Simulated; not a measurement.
# GeH5OSb: energy of protonation at one site, by script

Wanted for GeH5OSb: the energy of protonation at one site. SMILES: [OH][GeH2][SbH2].

Program: the Python package of the program. Level of theory: B3LYP/def2-SVP. These are calculated values, not measurements.

### 1 The structure

Bond lengths: O1–Ge2 1.741 Å, Ge2–Sb3 2.582 Å, O1–H4 0.999 Å, Ge2–H5 1.557 Å, Ge2–H6 1.553 Å, Sb3–H7 1.747 Å, Sb3–H8 1.823 Å. Angles: O1–Ge2–Sb3 107.3°, O1–Ge2–H5 110.6°, O1–Ge2–H6 110.0°, Sb3–Ge2–H5 109.2°, Sb3–Ge2–H6 110.3°, H5–Ge2–H6 109.4°, Ge2–O1–H4 103.2°, Ge2–Sb3–H7 92.4°, Ge2–Sb3–H8 91.5°, H7–Sb3–H8 91.3°.

The script holds or builds the structure itself.

### 2 The script

pa_geh5osb.py reads:

```python
"""Adding a proton to GeH5OSb."""

import dft as az
from ase import Atoms
import numpy as np


def main() -> None:
    atoms = Atoms(["O", "Ge", "Sb", "H", "H", "H", "H", "H"], positions=[
        (-1.889, 0.5029, -0.4616),
        (-0.2471, 0.7389, 0.0662),
        (1.0612, -1.4131, -0.5029),
        (-1.7943, 0.3723, -1.4471),
        (0.3997, 1.9429, -0.6796),
        (-0.2142, 1.0006, 1.5963),
        (0.3235, -2.2955, 0.8125),
        (2.4524, -0.9061, 0.5604),
    ])
    mol = az.Crystal.molecule_from_ase(atoms)

    setup = (
        mol.calculation()
        .basis(gaussian="def2-SVP")
        .functional("B3LYP")
    )
    symbols = [site.symbol for site in mol.cartesian_sites]
    start = np.array([site.position_ang for site in mol.cartesian_sites], dtype=float)
    summary = setup.relax(force_tolerance=0.01).run().report
    end = np.array(summary["positions_ang"])

    # put the proton on the side away from the neighbours, slightly off axis
    away = sum((end[0] - end[j]) / np.linalg.norm(end[0] - end[j]) for j in [1, 3]) + np.array([0.15, 0.1, -0.2])
    proton = end[0] + 1.0 * away / np.linalg.norm(away)
    acid = az.Crystal.molecule()
    for symbol, place in zip(symbols, end):
        acid = acid.atom(symbol, place.tolist())
    acid = acid.atom("H", proton.tolist())
    protonated = (
        acid.calculation()
        .basis(gaussian="def2-SVP")
        .functional("B3LYP")
        .charge(1)
        .relax(force_tolerance=0.01, max_steps=80)
    )
    after = protonated.run().report
    xyz = np.array(after["positions_ang"])
    reach = np.linalg.norm(xyz[:-1] - xyz[-1], axis=1)
    print(f"base {summary['free_energy_ev']:.5f} eV, protonated {after['free_energy_ev']:.5f} eV")
    print(f"the proton ends {reach.min():.3f} A from {symbols[reach.argmin()]}{reach.argmin()}")
    print(f"electronic proton affinity {96.485332 * (summary['free_energy_ev'] - after['free_energy_ev']):.1f} kJ/mol")


if __name__ == "__main__":
    main()
```

### 3 The calls as engine input

The package turns the script's settings into the engine's input (first run):

```yaml
crystal:
  periodic: [false, false, false]
  atoms:
    - { symbol: O, position_ang: [-1.889, 0.5029, -0.4616] }
    - { symbol: Ge, position_ang: [-0.2471, 0.7389, 0.0662] }
    - { symbol: Sb, position_ang: [1.0612, -1.4131, -0.5029] }
    - { symbol: H, position_ang: [-1.7943, 0.3723, -1.4471] }
    - { symbol: H, position_ang: [0.3997, 1.9429, -0.6796] }
    - { symbol: H, position_ang: [-0.2142, 1.0006, 1.5963] }
    - { symbol: H, position_ang: [0.3235, -2.2955, 0.8125] }
    - { symbol: H, position_ang: [2.4524, -0.9061, 0.5604] }
basis:
  gaussian:
    orbitals: def2-SVP
hamiltonian:
  xc: b3lyp
relax:
  f_tol: 0.01
```

### 4 Running it

Launch:

```
$ python pa_geh5osb.py
```

The program printed:

```text
base -65179.37395 eV, protonated -65188.53471 eV
the proton ends 0.974 A from O0
electronic proton affinity 883.9 kJ/mol
```

Wall time 3.4 min (1 thread of Arm Neoverse V1, shared host); peak memory 0.32 GiB.

### 5 What changed from run to run

The engine's inputs for the other runs:

Run 2, against run 1:

```diff
@@ -4,8 +4,9 @@
-    - { symbol: O, position_ang: [-1.889, 0.5029, -0.4616] }
-    - { symbol: Ge, position_ang: [-0.2471, 0.7389, 0.0662] }
-    - { symbol: Sb, position_ang: [1.0612, -1.4131, -0.5029] }
-    - { symbol: H, position_ang: [-1.7943, 0.3723, -1.4471] }
-    - { symbol: H, position_ang: [0.3997, 1.9429, -0.6796] }
-    - { symbol: H, position_ang: [-0.2142, 1.0006, 1.5963] }
-    - { symbol: H, position_ang: [0.3235, -2.2955, 0.8125] }
-    - { symbol: H, position_ang: [2.4524, -0.9061, 0.5604] }
+    - { symbol: O, position_ang: [-1.9146388701730461, 0.5950398627394127, -0.5405854310002133] }
+    - { symbol: Ge, position_ang: [-0.22779872242249635, 0.702823399957293, 0.07741918267957404] }
+    - { symbol: Sb, position_ang: [1.1145109459482838, -1.543913101865967, -0.45354934119452617] }
+    - { symbol: H, position_ang: [-1.9561354480237416, 0.5178069411514249, -1.5029064069144906] }
+    - { symbol: H, position_ang: [0.495742675834101, 1.9061920149725513, -0.5884214010891109] }
+    - { symbol: H, position_ang: [-0.42479587165779154, 0.9671585172696627, 1.5823838224690698] }
+    - { symbol: H, position_ang: [0.5186993915407452, -2.281948326333659, 0.984163390400517] }
+    - { symbol: H, position_ang: [2.4866158989539455, -0.9202593078907183, 0.38569618464917993] }
+    - { symbol: H, position_ang: [-2.7611386744919137, 0.7315518257233563, -0.025995725263313174] }
@@ -16,0 +18 @@
+total_charge: 1.0
@@ -18,0 +21 @@
+  max_steps: 80
```

### 6 What the script built

Run 2 starts from these 9 atoms:

```xyz
9

O    -1.915    0.595   -0.541
Ge   -0.228    0.703    0.077
Sb    1.115   -1.544   -0.454
H    -1.956    0.518   -1.503
H     0.496    1.906   -0.588
H    -0.425    0.967    1.582
H     0.519   -2.282    0.984
H     2.487   -0.920    0.386
H    -2.761    0.732   -0.026
```

### 7 What each run gave

From the records of these 2 runs:

```
run              system  energy (eV)  SCF cycles in all  CPU time (s)
  1             GeH5OSb  -65179.3740                111            76
  2  GeH6OSb, charge +1  -65188.5347                161           130
```

Totals carry meaning only in balanced differences at one level of theory.

### 8 The relaxation of run 1, step by step

Step by step:

| step | energy from step 1 (eV) | largest force component (eV/Å) |
| --- | --- | --- |
| 1 | 0.0000 | 2.0270 |
| 2 | -0.1164 | 1.4381 |
| 3 | -0.1861 | 0.5098 |
| 4 | -0.2489 | 0.1532 |
| 5 | -0.2518 | 0.0787 |
| 6 | -0.2532 | 0.0214 |
| 7 | -0.2538 | 0.0184 |
| 8 | -0.2540 | 0.0213 |
| 9 | -0.2540 | 0.0204 |
| 10 | -0.2540 | 0.0206 |
| 11 | -0.2541 | 0.0148 |
| 12 | -0.2541 | 0.0099 |
| 13 | -0.2541 | 0.0094 |

Step 1 is the start. Steps 10, 12 were tried and not accepted.

Before: Bond lengths: O1–Ge2 1.741 Å, Ge2–Sb3 2.582 Å, O1–H4 0.999 Å, Ge2–H5 1.557 Å, Ge2–H6 1.553 Å, Sb3–H7 1.747 Å, Sb3–H8 1.823 Å. Angles: O1–Ge2–Sb3 107.3°, O1–Ge2–H5 110.6°, O1–Ge2–H6 110.0°, Sb3–Ge2–H5 109.2°, Sb3–Ge2–H6 110.3°, H5–Ge2–H6 109.4°, Ge2–O1–H4 103.2°, Ge2–Sb3–H7 92.4°, Ge2–Sb3–H8 91.5°, H7–Sb3–H8 91.3°.

After: Bond lengths: O1–Ge2 1.800 Å, Ge2–Sb3 2.670 Å, O1–H4 0.966 Å, Ge2–H5 1.554 Å, Ge2–H6 1.541 Å, Sb3–H7 1.722 Å, Sb3–H8 1.725 Å. Angles: O1–Ge2–Sb3 110.6°, O1–Ge2–H5 109.6°, O1–Ge2–H6 103.1°, Sb3–Ge2–H5 109.4°, Sb3–Ge2–H6 113.8°, H5–Ge2–H6 110.2°, Ge2–O1–H4 112.8°, Ge2–Sb3–H7 91.2°, Ge2–Sb3–H8 89.9°, H7–Sb3–H8 91.4°.

### 9 How the relaxation of run 2 went

Relaxation path:

| step | energy from step 1 (eV) | largest force component (eV/Å) |
| --- | --- | --- |
| 1 | 0.0000 | 4.4243 |
| 2 | -0.4095 | 1.8564 |
| 3 | -0.6064 | 0.7451 |
| 4 | -0.5711 | 1.5611 |
| 5 | -0.6774 | 0.2282 |
| 6 | -0.6575 | 0.4390 |
| 7 | -0.6845 | 0.0777 |
| 8 | -0.6869 | 0.0305 |
| 9 | -0.6880 | 0.0874 |
| 10 | -0.6870 | 0.1462 |
| 11 | -0.6896 | 0.0605 |
| 12 | -0.6908 | 0.0290 |
| 13 | -0.6911 | 0.0750 |
| 14 | -0.6915 | 0.0454 |
| 15 | -0.6919 | 0.0157 |
| 16 | -0.6920 | 0.0132 |
| 17 | -0.6922 | 0.0190 |
| 18 | -0.6922 | 0.0254 |
| 19 | -0.6923 | 0.0203 |
| 20 | -0.6923 | 0.0064 |

Step 1 is the start. Steps 4, 6, 10 were tried and not accepted.

Before: Bond lengths: O1–Ge2 1.800 Å, Ge2–Sb3 2.670 Å, O1–H4 0.966 Å, Ge2–H5 1.554 Å, Ge2–H6 1.541 Å, Sb3–H7 1.722 Å, Sb3–H8 1.725 Å, O1–H9 1.000 Å. Angles: O1–Ge2–Sb3 110.6°, O1–Ge2–H5 109.6°, O1–Ge2–H6 103.1°, Sb3–Ge2–H5 109.4°, Sb3–Ge2–H6 113.8°, H5–Ge2–H6 110.2°, Ge2–O1–H4 112.8°, Ge2–O1–H9 127.5°, H4–O1–H9 119.1°, Ge2–Sb3–H7 91.2°, Ge2–Sb3–H8 89.9°, H7–Sb3–H8 91.4°.

After: Bond lengths: O1–Ge2 2.065 Å, Ge2–Sb3 2.660 Å, O1–H4 0.974 Å, Ge2–H5 1.541 Å, Ge2–H6 1.539 Å, Sb3–H7 1.719 Å, Sb3–H8 1.721 Å, O1–H9 0.974 Å. Angles: O1–Ge2–Sb3 103.3°, O1–Ge2–H5 97.3°, O1–Ge2–H6 92.3°, Sb3–Ge2–H5 120.0°, Sb3–Ge2–H6 122.9°, H5–Ge2–H6 111.6°, Ge2–O1–H4 122.2°, Ge2–O1–H9 120.0°, H4–O1–H9 108.4°, Ge2–Sb3–H7 87.5°, Ge2–Sb3–H8 85.4°, H7–Sb3–H8 91.9°.

### 10 What came out

| quantity | value |
| --- | --- |
| electronic proton affinity | 883.9 kJ/mol |
| runs compared | 2 |
| moves of the relaxation of run 1 | 10 |
| energy gained in run 1 | 0.254 eV |
| last largest force component of run 1 | 0.0094 eV/Å |
| moves of the relaxation of run 2 | 16 |
| energy gained in run 2 | 0.692 eV |
| last largest force component of run 2 | 0.0064 eV/Å |

Run 1: The relaxation took 10 moves; the largest shift is 0.260 Å, of atom 7 (H). Run 2: After 16 moves the largest shift is 0.517 Å, of atom 8 (H). Notes:
- The proton is put on one chosen atom, which needn't be the most basic site, so the molecule's proton affinity can be higher; the ends are stationary points, not checked by frequencies, and zero-point and thermal terms count only where printed.
- def2 sets replace the cores of elements past krypton by effective core potentials.
- b3lyp holds the VWN-RPA fit, as in Gaussian; the form of ORCA and Turbomole is b3lyp5.
